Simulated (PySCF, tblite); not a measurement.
# C₄H₇ClNO radical: geometry, infrared bands and EPR parameters

What infrared bands and EPR parameters should C₄H₇ClNO radical (`NC(=O)C[CH]CCl`) show?

Programs: tblite 0.8.0 and PySCF 2.14.0, with density-fitted response routines of our own. Each step states its level of theory. These are calculated values for one molecule in the gas phase, unless marked as measured. Atoms count from 0, in the outputs and in this text.

## Step 1: Starting geometry

14 atoms, charge 0, multiplicity 2; geometry from: force field or distance geometry start.

Bonds of the start (Å): N0–C1 1.43, C1–O2 1.25, C1–C3 1.49, C3–C4 1.48, C4–C5 1.48, C5–Cl6 1.79, N0–H7 1.06, N0–H8 1.05, C3–H9 1.12, C3–H10 1.10, C4–H11 1.09, C5–H12 1.09, C5–H13 1.12.

## Step 2: Relaxing the molecule with GFN2-xTB

Job settings and geometry (Å):

```
{"job": {"kind": "relax", "xc": "GFN2-xTB", "basis": "xTB"}, "charge": 0, "multiplicity": 2}
N     -2.370900     0.707400     0.246300
C     -1.567600    -0.419700     0.602500
O     -2.118300    -1.545000     0.675700
C     -0.112800    -0.245100     0.893300
C      0.716300    -0.199700    -0.337100
C      2.168800    -0.055300    -0.064600
Cl     2.522900     1.695600     0.006100
H     -3.286600     0.578200    -0.266500
H     -2.025900     1.663500     0.517100
H      0.267900    -1.073100     1.551200
H      0.058600     0.694500     1.444900
H      0.423200    -0.856500    -1.152500
H      2.855100    -0.482300    -0.798200
H      2.468600    -0.462900     0.939600
```

Command:

```sh
$ OMP_NUM_THREADS=1 python probes_run.py task.json out
```

The driver reads the jobs from task.json and runs them one after another.

**Question.** This job is followed by: GFN2-xTB harmonic vibrations, gas phase; UKS B3LYP, pcH-1 on C Cl H N O, non-relativistic, mean-field spin-orbit, GIAO. What will the session give for the following? strongest single infrared mode (GFN2-xTB); zero-point energy (GFN2-xTB); g(iso) (B3LYP); ⟨S²⟩; largest a(iso) (averaged by class); surface potential, least and greatest.

The runs gave:

```
                                 quantity                  value
strongest single infrared mode (GFN2-xTB)  1786 cm⁻¹, 631 km/mol
             zero-point energy (GFN2-xTB)          65.7 kcal/mol
                           g(iso) (B3LYP)                2.00424
                                     ⟨S²⟩     0.756 (exact 0.75)
       largest a(iso) (averaged by class)    13C on C4, 72.7 MHz
    surface potential, least and greatest     -1.92 V and 1.67 V
```

What this shows: Over 157 steps the energy fell by 0.987 eV; of the close pairs, C5–Cl6 changed most, 1.788 to 1.969 Å. All 36 modes are real, so the xTB geometry is a minimum. The strongest single mode, at 1786 cm⁻¹, moves mainly C1. GFN2-xTB is a fitted tight-binding method: band positions and strengths are rough. Its intensities can rank the bands wrongly. Most of the unpaired spin sits on C4 (0.83 e). The isotropic g lies 1.9 ppt above the free-electron value.

Wall-clock with 14 atoms in the input: PySCF, 88 s, on one thread of Intel Xeon Platinum 8259CL. Time covers all that its run computed. The hosts were shared, so times are rough.
